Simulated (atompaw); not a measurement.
**Pseudopotential generation for lutetium: PAW (atompaw), PBE**

Task: generate the file, and judge it by its logarithmic derivatives, its ghosts and its cutoff.

Method: atompaw 4.2.0.5, PBE, scalar-relativistic.

## 1. Starting point

Typed settings, in words:

* element: lutetium (Lu, Z = 71)
* type: PAW
* frozen core: [Kr] 4d10
* valence charge: 25
* reference configuration: 4f14 5s2 5p6 5d1 6s0 6p0 (charge +2)
* partial waves: 5s (bound): rc 1.90 bohr; 6s (bound, empty): rc 2.45 bohr; 5p (bound): rc 1.80 bohr; 6p (bound, empty): rc 2.10 bohr; 5d (bound): rc 2.05 bohr; 5d channel at 0.85 Ry: rc 2.45 bohr; 4f (bound): rc 1.35 bohr; 4f channel at 2.95 Ry: rc 1.35 bohr
* local potential: vpsmatchnc scheme with l = 4 at 0 Ry, radius 2.35 bohr
* core correction: smooth core density matched at 1.75 bohr
* augmentation charge: sinc compensation charge, radius 2.00 bohr; PAW radius 2.45 bohr; waves and projectors: custom polynom vanderbiltortho

An earlier all-electron run gives the scale for the radii.

All-electron outer shells of the reference configuration (PBE, scalar-relativistic, ld1.x):

| shell | level (eV) | outermost node (bohr) | outermost maximum (bohr) |
| --- | --- | --- | --- |
| 4p | -372.87 | 0.25 | 0.47 |
| 4d | -206.61 | 0.23 | 0.48 |
| 5s | -75.77 | 0.57 | 1.04 |
| 5p | -46.33 | 0.61 | 1.19 |
| 4f | -24.31 | – | 0.47 |
| 6s | -16.48 | 1.40 | 2.79 |
| 5d | -15.06 | 0.68 | 1.73 |
| 6p | -11.40 | 1.68 | 3.49 |

## 2. The generation run

Input file Lu.input:

```
Lu 71
GGA-PBE scalarrelativistic loggrid 2001 logderivrange -8 5 326
6 6 5 4 0 0
6 0 0
6 1 0
5 2 1
0 0 0
c
c
c
c
v
v
c
c
c
v
v
c
c
v
v
3
2.45 2.00 2.35 1.75
n
n
y
0.85
n
y
2.95
n
custom polynom vanderbiltortho sinc
4 0 vpsmatchnc
1.90
2.45
1.80
2.10
2.05
2.45
1.35
1.35
PWSCFOUT
UPFDX 0.0125d0 UPFXMIN -7.d0 UPFZMESH 71.d0
END
```

Run with:

```bash
$ atompaw < Lu.input > Lu.log
```

What the program wrote to the file Lu (summary file):

```text
 Completed calculations for Lu (AE)

 Exchange-correlation type: GGA, Perdew-Burke-Ernzerhof

 Radial integration grid is logarithmic 
 r0 =   9.6007809E-05 h =   6.8165544E-03   n =      2001 rmax =   8.0000000E+01

 Scalar relativistic calculation

 AEatom converged in  36 iterations
   nz     =  71.00
   delta  =       1.431598125549E-15

 All Electron Orbital energies:         
  n  l      occupancy      energy
  1  0      2.0000000E+00 -4.6496249E+03
  2  0      2.0000000E+00 -7.9236611E+02
  3  0      2.0000000E+00 -1.8040224E+02
  4  0      2.0000000E+00 -3.6778481E+01
  5  0      2.0000000E+00 -5.5692307E+00
  6  0      0.0000000E+00 -1.2108707E+00
  2  1      6.0000000E+00 -6.9713675E+02
  3  1      6.0000000E+00 -1.5183025E+02
  4  1      6.0000000E+00 -2.7405550E+01
  5  1      6.0000000E+00 -3.4054058E+00
  6  1      0.0000000E+00 -8.3761618E-01
  3  2      1.0000000E+01 -1.1755434E+02
  4  2      1.0000000E+01 -1.5185497E+01
  5  2      1.0000000E+00 -1.1070929E+00
  4  3      1.4000000E+01 -1.7867947E+00

 Total energy
   Total                    :   -29125.17162509003902

 ---
 Completed calculations for Lu (SC)

 Exchange-correlation type: GGA, Perdew-Burke-Ernzerhof

 Radial integration grid is logarithmic 
 r0 =   9.6007809E-05 h =   6.8165544E-03   n =      2001 rmax =   8.0000000E+01

 Scalar relativistic calculation

 SCatom converged in   4 iterations
   nz     =  71.00
   delta  =       7.496885291361E-17

 Valence Electron Orbital energies:         
  n  l      occupancy      energy
   5  0      2.0000000E+00 -5.5692307E+00
   6  0      0.0000000E+00 -1.2108707E+00
   5  1      6.0000000E+00 -3.4054058E+00
   6  1      0.0000000E+00 -8.3761618E-01
   5  2      1.0000000E+00 -1.1070929E+00
   4  3      1.4000000E+01 -1.7867947E+00

 Total energy
   Total                    :   -29125.17162511161587
   Valence                  :    -1078.31405594939451

 PAW parameters: 
       lmax =            3
         rc =    2.4564800168922947     
        irc =         1490
   rc_shape =    2.0021546717115468     
    rc_vloc =    2.3580346097410141     
    rc_core =    1.7589249027016014     
   Vloc: VPS match (norm-conservation) with l= 4;e=   0.0000E+00
   Projector type: polynomial pseudization + Vanderbilt ortho.
   Sinc^2 compensation charge shape zeroed at   2.0022E+00

 Number of basis functions     8
 No.   n  nodes  l      Energy         Cp coeff         Occ
  1    5    4    0   -0.5569231E+01  0.2484148E+00  0.2000000E+01
  2    6    5    0   -0.1210871E+01  0.5238014E+01  0.0000000E+00
  3    5    3    1   -0.3405406E+01  0.3141538E+01  0.6000000E+01
  4    6    4    1   -0.8376162E+00  0.4242242E+02  0.0000000E+00
  5    5    2    2   -0.1107093E+01  0.3612157E+01  0.1000000E+01
  6  999    3    2    0.8500000E+00  0.1028624E+01  0.0000000E+00
  7    4    0    3   -0.1786795E+01 -0.2918698E+01  0.1400000E+02
  8  999    1    3    0.2950000E+01  0.2959790E+01  0.0000000E+00

 Eigenvalues of overlap operator (in the basis of projectors):
    1        4.50813176E-01
    2        6.46817743E-01
    3        7.40183758E-01
    4        9.52924807E-01
    5        4.22996899E+01
    6        1.20696168E+02
    7        4.03928557E+02
    8        5.09626324E+02

 Orbital leakage outside PAW augmentation regions
   orb  is_core?  %out_of_sphere
   1 0    T           0.00
   2 0    T           0.00
   3 0    T          -0.00
   4 0    T           0.00
   5 0    F           0.60
   6 0    F          74.80
   2 1    T          -0.00
   3 1    T           0.00
   4 1    T           0.00
   5 1    F           3.28
   6 1    F          90.07
   3 2    T           0.00
   4 2    T           0.00
   5 2    F          35.70
   4 3    F           0.51

 Summary of PAW energies
   Total valence energy     :  -1078.31405527766401
   Smooth energy            :     59.40484281677073
   One center               :  -1137.71889809443473
   Smooth kinetic           :     85.53518577208477
   Vloc energy              :    -23.87466160404187
   Smooth exch-corr         :    -18.88269659544535
   One-center xc            :   -580.75990971081171
```

It took 16 s on 1 thread of Intel Xeon Platinum 8488C, shared host.

Partial waves on a coarse radial grid (AE all-electron, PS pseudo):

```csv
r (bohr),6s AE,6s PS,5d AE,5d PS
0.094,-0.0072,-0.0380,0.1679,0.0006
0.188,-0.1123,-0.0743,0.0920,0.0044
0.283,0.1043,-0.1073,-0.1454,0.0145
0.377,0.2012,-0.1350,-0.2743,0.0332
0.471,0.1275,-0.1561,-0.2655,0.0621
0.565,-0.0208,-0.1695,-0.1697,0.1018
0.660,-0.1664,-0.1743,-0.0349,0.1524
0.754,-0.2688,-0.1698,0.1047,0.2114
0.848,-0.3208,-0.1558,0.2346,0.2771
0.942,-0.3267,-0.1323,0.3480,0.3466
1.037,-0.2953,-0.0994,0.4438,0.4171
1.131,-0.2376,-0.0584,0.5204,0.4838
1.225,-0.1626,-0.0100,0.5805,0.5444
1.319,-0.0778,0.0444,0.6259,0.5964
1.413,0.0110,0.1034,0.6588,0.6379
1.508,0.1004,0.1661,0.6813,0.6687
1.602,0.1854,0.2294,0.6946,0.6882
1.696,0.2648,0.2922,0.7005,0.6979
1.790,0.3373,0.3530,0.7003,0.6996
1.885,0.4029,0.4109,0.6950,0.6949
1.979,0.4597,0.4633,0.6858,0.6858
2.073,0.5086,0.5099,0.6733,0.6733
2.167,0.5498,0.5502,0.6583,0.6583
2.262,0.5840,0.5841,0.6411,0.6411
2.356,0.6109,0.6109,0.6225,0.6225
2.450,0.6313,0.6313,0.6028,0.6028
```

## 3. Logarithmic derivatives

Taken from the files of the generation run. The phase is arctan(r·u′/u) with u = r·R, unwrapped, with energies in Ry. A pole is an energy at which the radial function vanishes at the test radius. The pseudo phase is shifted by a multiple of π to meet the all-electron one at the reference energy. Levels narrower than the energy grid can be missing from the poles. The last column is the largest difference on the grid between −1 and +1 Ry.

| channel | radius (bohr) | reference (Ry) | poles AE | poles PS | window around the reference with phases within 0.05 rad (Ry) | largest difference near zero (rad) |
| --- | --- | --- | --- | --- | --- | --- |
| s | 2.46 | -1.21 | -5.48, 2.82 | -5.48, 1.85 | below 1.4 | 0.034 |
| p | 2.46 | -0.84 | -3.13, 4.74 | -3.13, 4.28 | the whole range | 0.016 |
| d | 2.46 | -1.11 | 0.03 | 0.03 | below 2.5 | 0.000 |
| f | 2.46 | -1.79 | -1.75, 3.77 | -1.75, 3.78 | the whole range | 0.024 |

Phases (rad) along the scan:

```csv
E (Ry),s AE,s PS,p AE,p PS
-8.00,1.394,1.393,1.402,1.402
-7.52,1.383,1.382,1.394,1.394
-7.04,1.369,1.368,1.385,1.385
-6.56,1.347,1.346,1.374,1.374
-6.08,1.293,1.292,1.360,1.359
-5.60,-1.154,-1.154,1.341,1.341
-5.12,-1.723,-1.724,1.315,1.315
-4.64,-1.772,-1.773,1.270,1.270
-4.16,-1.805,-1.806,1.167,1.166
-3.68,-1.838,-1.839,0.385,0.384
-3.20,-1.879,-1.880,-1.529,-1.529
-2.72,-1.934,-1.936,-1.699,-1.699
-2.24,-2.018,-2.019,-1.772,-1.772
-1.76,-2.163,-2.164,-1.832,-1.832
-1.28,-2.461,-2.461,-1.900,-1.900
-0.80,-3.121,-3.126,-1.995,-1.995
-0.32,-3.893,-3.910,-2.155,-2.155
0.16,-4.275,-4.299,-2.484,-2.486
0.64,-4.453,-4.482,-3.187,-3.199
1.12,-4.551,-4.590,-3.920,-3.936
1.60,-4.615,-4.671,-4.272,-4.285
2.08,-4.660,-4.753,-4.438,-4.451
2.56,-4.696,-4.895,-4.532,-4.545
3.04,-4.725,-5.868,-4.593,-4.608
3.52,-4.752,-7.551,-4.637,-4.654
4.00,-4.778,-7.721,-4.671,-4.692
4.48,-4.804,-7.785,-4.699,-4.727
4.96,-4.833,-7.823,-4.723,-4.761
```

## 4. Plane-wave convergence, by spherical Bessel functions

This step uses the generator's waves and projectors in a separate script. Basis: spherical Bessel functions vanishing at 20 bohr, q² up to the cutoff; potential fixed at the reference.

All-electron valence levels (Ry): 5s -5.5692, 6s -1.2109, 5p -3.4054, 6p -0.8376, 5d -1.1071, 4f -1.7868. The lowest levels of each channel (Ry) by cutoff; the last column sums, over occupied levels, occupation times the distance from the level at 400 Ry. A positive value at high cutoff is not a bound level.

```csv
cutoff (Ry),s #1,s #2,p #1,p #2,d #1,f #1,Σ f·Δε (mRy)
8,-5.4667,-1.2096,-2.7990,-0.7855,-0.7877,-0.3144,24777.4
15,-5.5682,-1.2107,-3.3851,-0.8371,-1.0925,-0.3150,20743.4
30,-5.5692,-1.2109,-3.4049,-0.8376,-1.1068,-0.6711,15622.8
45,-5.5692,-1.2109,-3.4054,-0.8376,-1.1071,-1.6867,1400.9
70,-5.5692,-1.2109,-3.4054,-0.8376,-1.1071,-1.7816,72.0
100,-5.5692,-1.2109,-3.4054,-0.8376,-1.1071,-1.7854,19.9
110,-5.5692,-1.2109,-3.4054,-0.8376,-1.1071,-1.7862,8.7
160,-5.5692,-1.2109,-3.4054,-0.8376,-1.1071,-1.7867,2.0
180,-5.5692,-1.2109,-3.4054,-0.8376,-1.1071,-1.7867,1.0
230,-5.5692,-1.2109,-3.4054,-0.8376,-1.1071,-1.7868,0.3
400,-5.5692,-1.2109,-3.4054,-0.8376,-1.1071,-1.7868,0.0
```

The sum stays within 10 mRy from 110 Ry and within 1 mRy from 180 Ry. The sum leaves out empty levels, which can need more. Ghost test: no level below the all-electron spectrum of its channel (s, p, d, f tested).

## 5. Results

```
                                                quantity                                              value
               cutoffs for 10 and 1 mRy, occupied levels                                  110 Ry and 180 Ry
                                            bound ghosts                                         none found
largest phase difference near zero energy, channels read                                          0.034 rad
         lowest eigenvalue of the overlap (Bessel basis)                                          0.586 (s)
        share of valence orbitals outside the PAW sphere  5s 1 %, 6s 75 %, 5p 3 %, 6p 90 %, 5d 36 %, 4f 1 %
                                                UPF file                                            written
```

What this shows: The potential is hard: the looser tolerance needs 110 Ry. The slowest occupied level is 4f: taken alone it needs 110 Ry to come within 1 mRy, against 25 Ry for 5p. It is free of bound ghosts as far as tested. Of the channels read, s scatters worst near zero energy, by up to 0.03 rad. In the s channel the atom's pole at 2.82 Ry sits lower, at 1.85 Ry, in the pseudo curve.
